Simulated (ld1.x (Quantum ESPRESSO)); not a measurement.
**Pseudopotential generation for lanthanum: ultrasoft, BP86**

Task: generate the file, and judge it by its errors in other configurations, its logarithmic derivatives, its ghosts and its cutoff.

Program: ld1.x (Quantum ESPRESSO) 7.5. Reference atom: BP86, scalar-relativistic, spherical and spin-unpolarised. All values are calculated.

2 further runs of the same task are left out: 1 that didn't finish, 1 set aside as unsound or not needed.

## 1. The design

The settings as typed:

```
element                 : lanthanum (La, Z = 57)
type                    : ultrasoft
frozen core             : [Kr] 4d10
valence charge          : 11
reference configuration : 4f0 5s2 5p6 5d1 6s1 6p0 (charge +1)
partial waves           : 5s (bound): rcut 1.95, rcutus 2.40 bohr; 6s (bound): rcut 1.95, rcutus 2.40 bohr; 5p (bound): rcut 1.76, rcutus 1.86 bohr; 6p (bound, empty): rcut 1.76, rcutus 1.86 bohr; 5d (bound): rcut 2.60, rcutus 2.85 bohr; 5d channel at 0.85 Ry: rcut 2.60, rcutus 2.85 bohr; 4f (bound, empty): rcut 0.90, rcutus 1.25 bohr; 4f channel at 0.35 Ry: rcut 0.90, rcutus 1.25 bohr
local potential         : all-electron potential smoothed inside 2.20 bohr (lloc = -2)
core correction         : Bessel-smoothed model core, default radius (core density twice the valence density)
augmentation charge     : built from norm-conserving waves at rcut, not smoothed further
```

The nodes and maxima of the atom's own shells, from an earlier all-electron run, set the scale for the radii.

All-electron outer shells of the reference configuration (BP86, scalar-relativistic, ld1.x):

```tsv
shell	level (eV)	outermost node (bohr)	outermost maximum (bohr)
4p	-205.97	0.34	0.63
4d	-109.83	0.32	0.68
5s	-44.88	0.77	1.41
5p	-28.31	0.83	1.58
4f	-10.32	–	0.75
5d	-8.65	0.95	2.19
6s	-8.54	1.85	3.60
6p	-5.54	2.17	4.46
```

## 2. Generating the potential

Contents of La.in:

```
 &input
   title='La', zed=57., rel=1, dft='BP', iswitch=3,
   config='[Xe] 4f0 5d1 6s1 6p0',
   nld=4, rlderiv=3.10, eminld=-5.0, emaxld=5.0, deld=0.02
 /
 &inputp
   pseudotype=3, tm=.true., lloc=-2, rcloc=2.20,
   nlcc=.true., new_core_ps=.true.,
   file_pseudopw='La.UPF', file_wfcaegen='ae.wfc', file_wfcncgen='nc.wfc', file_beta='beta', file_chi='chi', file_wfcusgen='us.wfc'
 /
8
5S  1  0   2.00   0.00  1.95  2.40  0.0
6S  2  0   1.00   0.00  1.95  2.40  0.0
5P  2  1   6.00   0.00  1.76  1.86  0.0
6P  3  1   0.00   0.00  1.76  1.86  0.0
5D  3  2   1.00   0.00  2.60  2.85  0.0
5D  3  2   0.00   0.85  2.60  2.85  0.0
4F  4  3   0.00   0.00  0.90  1.25  0.0
4F  4  3   0.00   0.35  0.90  1.25  0.0
 &test
   configts(1)='4f0 5s2 5p6 5d1 6s1 6p0'
 /
```

Run with:

```
$ ld1.x < La.in > La.out
```

What the program wrote to La.out (without the banner and most projector matrices):

```text
     Program LD1 v.7.5
     --------------------------- All-electron run ----------------------------

     La
     scalar relativistic calculation

     atomic number is 57.00
     dft =BP   lsd =0 sic =0 latt =0  beta=0.20 tr2=1.0E-14
     Exchange-correlation= BP
                           (   1   1   1   1   0   0   0)
     mesh =1253 r(mesh) = 100.17801 a.u. xmin = -7.00 dx = 0.01250
     1 Ry =  13.60569312 eV, c = 137.03599908

     n l     nl                  e(Ry)          e(Ha)          e(eV)
     1 0     1S 1( 2.00)     -2849.1708     -1424.5854    -38764.9433
     2 0     2S 1( 2.00)      -453.9194      -226.9597     -6175.8877
     2 1     2P 1( 6.00)      -406.8711      -203.4356     -5535.7636
     3 0     3S 1( 2.00)       -97.4372       -48.7186     -1325.7011
     3 1     3P 1( 6.00)       -82.4148       -41.2074     -1121.3106
     4 0     4S 1( 2.00)       -20.0235       -10.0118      -272.4343
     4 1     4P 1( 6.00)       -15.1387        -7.5694      -205.9729
     3 2     3D 1(10.00)       -60.8308       -30.4154      -827.6449
     5 0     5S 1( 2.00)        -3.2988        -1.6494       -44.8821
     5 1     5P 1( 6.00)        -2.0808        -1.0404       -28.3109
     4 2     4D 1(10.00)        -8.0721        -4.0360      -109.8259
     4 3     4F 1( 0.00)        -0.7582        -0.3791       -10.3155
     5 2     5D 1( 1.00)        -0.6361        -0.3180        -8.6543
     6 0     6S 1( 1.00)        -0.6279        -0.3140        -8.5435
     6 1     6P 1( 0.00)        -0.4069        -0.2034        -5.5355

     final scf error:  5.9E-15 reached in  26 iterations

     Etot =  -16988.844547 Ry,   -8494.422274 Ha, -231145.005427 eV

     Ekin =   17971.001089 Ry,    8985.500544 Ha,  244507.925924 eV
     Encl =  -41087.257727 Ry,  -20543.628863 Ha, -559020.619895 eV
     Eh   =    6536.031103 Ry,    3268.015551 Ha,   88927.233425 eV
     Exc  =    -408.619012 Ry,    -204.309506 Ha,   -5559.544882 eV

     normalization and overlap integrals

     s(1S/1S) =  1.000000  <r> =   0.0251  <r2> =    0.0009  r(max) =   0.0161
     s(2S/2S) =  1.000000  <r> =   0.1074  <r2> =    0.0136  r(max) =   0.0914
     s(2P/2P) =  1.000000  <r> =   0.0942  <r2> =    0.0108  r(max) =   0.0729
     s(3S/3S) =  1.000000  <r> =   0.2852  <r2> =    0.0929  r(max) =   0.2610
     s(3P/3P) =  1.000000  <r> =   0.2832  <r2> =    0.0930  r(max) =   0.2546
     s(4S/4S) =  1.000000  <r> =   0.6541  <r2> =    0.4826  r(max) =   0.6108
     s(4P/4P) =  1.000000  <r> =   0.6931  <r2> =    0.5459  r(max) =   0.6341
     s(3D/3D) =  1.000000  <r> =   0.2600  <r2> =    0.0797  r(max) =   0.2111
     s(5S/5S) =  1.000000  <r> =   1.5551  <r2> =    2.7156  r(max) =   1.4112
     s(5P/5P) =  1.000000  <r> =   1.7995  <r2> =    3.6651  r(max) =   1.5792
     s(4D/4D) =  1.000000  <r> =   0.7676  <r2> =    0.6832  r(max) =   0.6750
     s(4F/4F) =  1.000000  <r> =   1.1686  <r2> =    1.8142  r(max) =   0.7460
     s(5D/5D) =  1.000000  <r> =   2.7722  <r2> =    9.0086  r(max) =   2.1857
     s(6S/6S) =  1.000000  <r> =   4.0252  <r2> =   18.1165  r(max) =   3.6037
     s(6P/6P) =  1.000000  <r> =   4.9682  <r2> =   27.6442  r(max) =   4.4569

     ------------------------ End of All-electron run ------------------------

     --------------------- Generating US pseudopotential ---------------------

      Generating local potential from pseudized AE potential:
      Matching radius rcloc =   2.2000
      Enforcing V''(0)=0 (lloc=-2)

      Local pseudo, rcloc= 2.186 Estimated cut-off energy=     6.61 Ry

      Computing core charge for nlcc:

       r > 1.14 : true rho core
      Core charge pseudized with two Bessel functions
      Integrated core pseudo-charge :  21.00

      Wfc   5S  rcut= 1.929  Using Troullier-Martins method
      Wfc-us  5S rcutus= 2.416  Estimated cut-off energy=     9.42 Ry

      Wfc   6S  rcut= 1.929  Using Troullier-Martins method
      Wfc-us  6S rcutus= 2.416  Estimated cut-off energy=    18.88 Ry

      Wfc   5P  rcut= 1.745  Using Troullier-Martins method
      Wfc-us  5P rcutus= 1.881  Estimated cut-off energy=    22.19 Ry

      Wfc   6P  rcut= 1.745  Using Troullier-Martins method
      Wfc-us  6P rcutus= 1.881  Estimated cut-off energy=    26.64 Ry

      Wfc   5D  rcut= 2.604  Using Troullier-Martins method
      Wfc-us  5D rcutus= 2.878  Estimated cut-off energy=    13.83 Ry

      Wfc   5D  rcut= 2.604  Using Troullier-Martins method
      Wfc-us  5D rcutus= 2.878  Estimated cut-off energy=    23.31 Ry

      Wfc   4F  rcut= 0.911  Using Troullier-Martins method
      Wfc-us  4F rcutus= 1.261  Estimated cut-off energy=    98.20 Ry

      Wfc   4F  rcut= 0.911  Using Troullier-Martins method
      Wfc-us  4F rcutus= 1.261  Estimated cut-off energy=   105.48 Ry

     ------------------- End of pseudopotential generation -------------------

     [... the all-electron block is printed once more ...]


     Computing logarithmic derivative in   3.08243
     Computing logarithmic derivative in   3.08243
     Computing the partial wave expansion
     R is outside the sphere for l=    0 j= 0.00
     R is outside the sphere for l=    0 j= 0.00
     R is outside the sphere for l=    1 j= 0.00
     R is outside the sphere for l=    1 j= 0.00
     R is outside the sphere for l=    2 j= 0.00
     R is outside the sphere for l=    2 j= 0.00
     R is outside the sphere for l=    3 j= 0.00
     R is outside the sphere for l=    3 j= 0.00

     ---------------------- Testing the pseudopotential ----------------------

     La
     scalar relativistic calculation

     atomic number is 57.00   valence charge is 11.00
     dft =BP   lsd =0 sic =0 latt =0  beta=0.20 tr2=1.0E-14
     mesh =1253 r(mesh) = 100.17801 xmin = -7.00 dx = 0.01250

     n l     nl             e AE (Ry)        e PS (Ry)    De AE-PS (Ry)
     4 3     4F   1( 0.00)       -0.75818       -0.81650        0.05832  !
     1 0     5S   1( 2.00)       -3.29877       -3.34244        0.04366  !
     2 1     5P   1( 6.00)       -2.08081       -2.12032        0.03951  !
     3 2     5D   1( 1.00)       -0.63608       -0.66540        0.02933  !
     2 0     6S   1( 1.00)       -0.62793       -0.56545       -0.06248  !
     3 1     6P   1( 0.00)       -0.40686       -0.42812        0.02126  !

     eps = 6.1E-15  iter = 21

     Etot =  -16988.844547 Ry,   -8494.422274 Ha, -231145.005427 eV
     Etotps =  -120.391673 Ry,     -60.195837 Ha,   -1638.012161 eV

     Ekin =      21.178692 Ry,      10.589346 Ha,     288.150782 eV
     Encl =    -112.024586 Ry,     -56.012293 Ha,   -1524.172139 eV
     Ehrt =      44.260692 Ry,      22.130346 Ha,     602.197393 eV
     Ecxc =     -67.406385 Ry,     -33.703193 Ha,    -917.110591 eV
     (Ecc =     -57.385701 Ry,     -28.692851 Ha,    -780.772239 eV)
     Epseu=      -6.400086 Ry,      -3.200043 Ha,     -87.077607 eV

     ---------------------- End of pseudopotential test ----------------------
```

Wall time 2.5 s (1 thread, shared host). (Generation and the later configuration tests together.)

All-electron and pseudo partial waves u(r) = r·R(r), from the program's wave files:

```csv
r (bohr),5d AE,5d PS
0.143,0.1831,0.0009
0.285,0.0391,0.0071
0.428,-0.2048,0.0231
0.570,-0.2937,0.0521
0.713,-0.2368,0.0956
0.855,-0.1035,0.1527
0.998,0.0544,0.2217
1.140,0.2049,0.2975
1.283,0.3362,0.3763
1.425,0.4420,0.4516
1.568,0.5234,0.5196
1.710,0.5813,0.5753
1.853,0.6200,0.6170
1.995,0.6420,0.6431
2.138,0.6511,0.6549
2.280,0.6498,0.6542
2.423,0.6406,0.6438
2.565,0.6255,0.6271
2.708,0.6060,0.6063
2.850,0.5836,0.5836
2.992,0.5592,0.5592
3.135,0.5334,0.5334
3.278,0.5070,0.5070
3.420,0.4805,0.4805
3.563,0.4539,0.4539
3.705,0.4280,0.4280
```

## 3. Transferability test

Contents of La.test.in:

```
 &input
   title='La', zed=57., rel=1, dft='BP', iswitch=2,
   config='[Xe] 4f0 5d1 6s1 6p0'
 /
 &test
   file_pseudo='La.UPF', nconf=8,
   configts(1)='4f0 5s2 5p6 5d1 6s1 6p0',
   configts(2)='4f0 5s2 5p6 5d1 6s2 6p0',
   configts(3)='4f0 5s2 5p6 5d1 6s0 6p0',
   configts(4)='4f0 5s2 5p6 5d0 6s0 6p0',
   configts(5)='4f0 5s2 5p6 5d1 6s1.5 6p0',
   configts(6)='4f1 5s2 5p6 5d0 6s1 6p0',
   configts(7)='4f0 5s2 5p6 5d0 6s2 6p1',
   configts(8)='4f0 5s2 5p6 5d2 6s1 6p0'
 /
```

Run with:

```
$ ld1.x < La.test.in > La.test.out
```

La.test.out, the pseudopotential blocks, each with the warnings that came before it:

```text
     ---------------------- Testing the pseudopotential ----------------------

     La
     scalar relativistic calculation

     atomic number is 57.00   valence charge is 11.00
     dft =BP   lsd =0 sic =0 latt =0  beta=0.20 tr2=1.0E-14
     mesh =1253 r(mesh) = 100.17801 xmin = -7.00 dx = 0.01250

     n l     nl             e AE (Ry)        e PS (Ry)    De AE-PS (Ry)
     4 3     4F   1( 0.00)       -0.75818       -0.81650        0.05832  !
     1 0     5S   1( 2.00)       -3.29877       -3.34244        0.04366  !
     2 1     5P   1( 6.00)       -2.08081       -2.12032        0.03951  !
     3 2     5D   1( 1.00)       -0.63608       -0.66540        0.02933  !
     2 0     6S   1( 1.00)       -0.62793       -0.56545       -0.06248  !
     3 1     6P   1( 0.00)       -0.40686       -0.42812        0.02126  !

     eps = 7.5E-15  iter = 21

     Etot =  -16988.844547 Ry,   -8494.422274 Ha, -231145.005427 eV
     Etotps =  -120.391673 Ry,     -60.195837 Ha,   -1638.012160 eV

     Ekin =      21.178692 Ry,      10.589346 Ha,     288.150784 eV
     Encl =    -112.024586 Ry,     -56.012293 Ha,   -1524.172138 eV
     Ehrt =      44.260692 Ry,      22.130346 Ha,     602.197392 eV
     Ecxc =     -67.406385 Ry,     -33.703193 Ha,    -917.110590 eV
     (Ecc =     -57.385701 Ry,     -28.692851 Ha,    -780.772239 eV)
     Epseu=      -6.400086 Ry,      -3.200043 Ha,     -87.077607 eV

     ---------------------- End of pseudopotential test ----------------------

     ---------------------- Testing the pseudopotential ----------------------

     La
     scalar relativistic calculation

     atomic number is 57.00   valence charge is 11.00
     dft =BP   lsd =0 sic =0 latt =0  beta=0.20 tr2=1.0E-14
     mesh =1253 r(mesh) = 100.17801 xmin = -7.00 dx = 0.01250

     n l     nl             e AE (Ry)        e PS (Ry)    De AE-PS (Ry)
     4 3     4F   1( 0.00)       -0.32752       -0.41343        0.08591  !
     1 0     5S   1( 2.00)       -2.86843       -2.94368        0.07526  !
     2 1     5P   1( 6.00)       -1.65215       -1.72339        0.07124  !
     3 2     5D   1( 1.00)       -0.23539       -0.28861        0.05322  !
     2 0     6S   1( 2.00)       -0.28006       -0.25037       -0.02970  !
     3 1     6P   1( 0.00)       -0.10528       -0.03158       -0.07370  !

     eps = 7.3E-15  iter = 33

     Etot =  -16989.295315 Ry,   -8494.647657 Ha, -231151.138432 eV
     Etotps =  -120.796895 Ry,     -60.398448 Ha,   -1643.525489 eV
     dEtot_ae =      -0.450767 Ry
     dEtot_ps =      -0.405222 Ry,   Delta E=      -0.045545 Ry

     Ekin =      21.447575 Ry,      10.723788 Ha,     291.809128 eV
     Encl =    -116.377444 Ry,     -58.188722 Ha,   -1583.395796 eV
     Ehrt =      48.369940 Ry,      24.184970 Ha,     658.106554 eV
     Ecxc =     -67.709714 Ry,     -33.854857 Ha,    -921.237590 eV
     (Ecc =     -57.385701 Ry,     -28.692851 Ha,    -780.772239 eV)
     Epseu=      -6.527252 Ry,      -3.263626 Ha,     -88.807786 eV

     ---------------------- End of pseudopotential test ----------------------

     Warning: n=3, l=2 expected 0 nodes, found 1
     ---------------------- Testing the pseudopotential ----------------------

     La
     scalar relativistic calculation

     atomic number is 57.00   valence charge is 11.00
     dft =BP   lsd =0 sic =0 latt =0  beta=0.20 tr2=1.0E-14
     mesh =1253 r(mesh) = 100.17801 xmin = -7.00 dx = 0.01250

     n l     nl             e AE (Ry)        e PS (Ry)    De AE-PS (Ry)
     4 3     4F   1( 0.00)       -1.25541       -1.29708        0.04167  !
     1 0     5S   1( 2.00)       -3.79485       -3.80999        0.01514  !
     2 1     5P   1( 6.00)       -2.57267       -2.58221        0.00953  !
     3 2     5D   1( 1.00)       -1.08450       -1.08836        0.00386
     2 0     6S   1( 0.00)       -0.98675       -0.87924       -0.10752  !
     3 1     6P   1( 0.00)       -0.71551       -0.71852        0.00301

     eps = 5.2E-15  iter = 65

     Etot =  -16988.034590 Ry,   -8494.017295 Ha, -231133.985394 eV
     Etotps =  -119.662552 Ry,     -59.831276 Ha,   -1628.091958 eV
     dEtot_ae =       0.809958 Ry
     dEtot_ps =       0.729121 Ry,   Delta E=       0.080836 Ry

     Ekin =      20.638560 Ry,      10.319280 Ha,     280.801917 eV
     Encl =    -106.951927 Ry,     -53.475963 Ha,   -1455.155096 eV
     Ehrt =      39.885606 Ry,      19.942803 Ha,     542.671310 eV
     Ecxc =     -67.054842 Ry,     -33.527421 Ha,    -912.327603 eV
     (Ecc =     -57.385701 Ry,     -28.692851 Ha,    -780.772239 eV)
     Epseu=      -6.179949 Ry,      -3.089974 Ha,     -84.082486 eV

     ---------------------- End of pseudopotential test ----------------------
```

5 tests gave no usable energy difference (4f0 5s2 5p6 5d0 6s0 6p0; 4f0 5s2 5p6 5d1 6s1.5 6p0; 4f1 5s2 5p6 5d0 6s1 6p0; 4f0 5s2 5p6 5d0 6s2 6p1; others); the test run stopped with "negative rho".

Excitation and ionisation energies from 4f0 5s2 5p6 5d1 6s1 6p0, with the error of the potential. A star marks tests that logged a warning.

```tsv
valence configuration	charge	ΔE all-electron (eV)	error AE − PS (meV)
4f0 5s2 5p6 5d1 6s2 6p0	0	-6.133	-620
4f0 5s2 5p6 5d1 6s0 6p0 *	+2	11.020	+1100
```

## 4. Logarithmic derivatives

Taken from the files of the generation run. The phase is arctan(r·u′/u) with u = r·R, unwrapped, with energies in Ry. A pole is an energy at which the radial function vanishes at the test radius. The pseudo phase is shifted by a multiple of π to meet the all-electron one at the reference energy. Levels narrower than the energy grid can be missing from the poles. The last column is the largest difference on the grid between −1 and +1 Ry.

| channel | radius (bohr) | reference (Ry) | poles AE | poles PS | window around the reference with phases within 0.05 rad (Ry) | largest difference near zero (rad) |
| --- | --- | --- | --- | --- | --- | --- |
| s | 3.08 | -0.63 | -3.21, 2.25 | -3.26, 1.01 | not even at the reference energy | 1.026 |
| p | 3.08 | -0.41 | -1.87, 3.42 | -1.91, 3.39 | -2.0 to 0.3 | 0.087 |
| d | 3.08 | -0.64 | 0.13 | -0.35, 0.80 | not even at the reference energy | 2.995 |
| f | 3.08 | -0.76 | -0.70, 2.67 | -0.76, 2.64 | not even at the reference energy | 1.406 |

Phases (rad) along the scan:

```csv
E (Ry),d AE,d PS,p AE,p PS
-5.00,1.413,1.406,1.401,1.400
-4.48,1.402,1.393,1.386,1.385
-3.96,1.388,1.377,1.365,1.364
-3.44,1.370,1.357,1.333,1.331
-2.92,1.346,1.327,1.267,1.261
-2.40,1.308,1.282,0.916,0.811
-1.88,1.242,1.201,-1.564,-1.591
-1.36,1.078,0.995,-1.741,-1.749
-0.84,0.125,-0.096,-1.837,-1.845
-0.32,-1.351,-1.668,-1.970,-1.983
0.20,-1.589,-4.536,-2.283,-2.318
0.72,-1.702,-4.697,-3.340,-3.427
1.24,-1.811,-4.777,-4.233,-4.258
1.76,-2.002,-4.842,-4.489,-4.498
2.28,-2.641,-4.912,-4.598,-4.602
2.80,-4.009,-5.010,-4.660,-4.663
3.32,-4.419,-5.190,-4.705,-4.707
3.84,-4.556,-5.646,-4.742,-4.743
4.36,-4.627,-6.679,-4.777,-4.778
4.88,-4.672,-7.298,-4.815,-4.817
```

## 5. Cutoff and ghost test in a Bessel basis

This step uses the generator's waves and projectors in a separate script. Basis: spherical Bessel functions vanishing at 20 bohr, q² up to the cutoff; potential fixed at the reference.

Even at 400 Ry an occupied level stays 234 mRy from its reference, so no cutoffs are read; the levels have long settled, so the basis size isn't the cause: the level found isn't the valence state, or the test fails for this file. The ghost test is not conclusive.

## 6. Outcome

| quantity | value |
| --- | --- |
| cutoffs | not determined |
| bound ghosts | not determined |
| largest miss of a reference level | 850 meV (6s) |
| largest test error (AE − PS) | +1100 meV, for 4f0 5s2 5p6 5d1 6s0 6p0 (this test logged a warning) (5 tests unsolved) |
| largest phase difference near zero energy, channels read | 2.995 rad |
| lowest eigenvalue of the overlap (Bessel basis) | 0.150 (s) |

**Reading.** Already in the reference configuration the 6s level is off by 850 meV. By total energies transferability is poor: the largest error is 1100 meV on 11.0 eV, for 4f0 5s2 5p6 5d1 6s0 6p0. The test run broke off, so later configurations gave nothing; the verdict rests on few tests. Even at 400 Ry an occupied level stays 234 mRy from its reference, so no cutoffs are read; the levels have long settled, so the basis size isn't the cause: the level found isn't the valence state, or the test fails for this file. Ghosts could not be judged. Of the channels read, d scatters worst near zero energy, by up to 3.00 rad. A step near π is an extra or missing state, not a misfit of shape. In the s channel the atom's pole at 2.25 Ry sits lower, at 1.01 Ry, in the pseudo curve. The pseudo curves have a pole with no partner nearby in the atom's: d at -0.35 Ry. These are tests on the free atom; a crystal test is still owed.
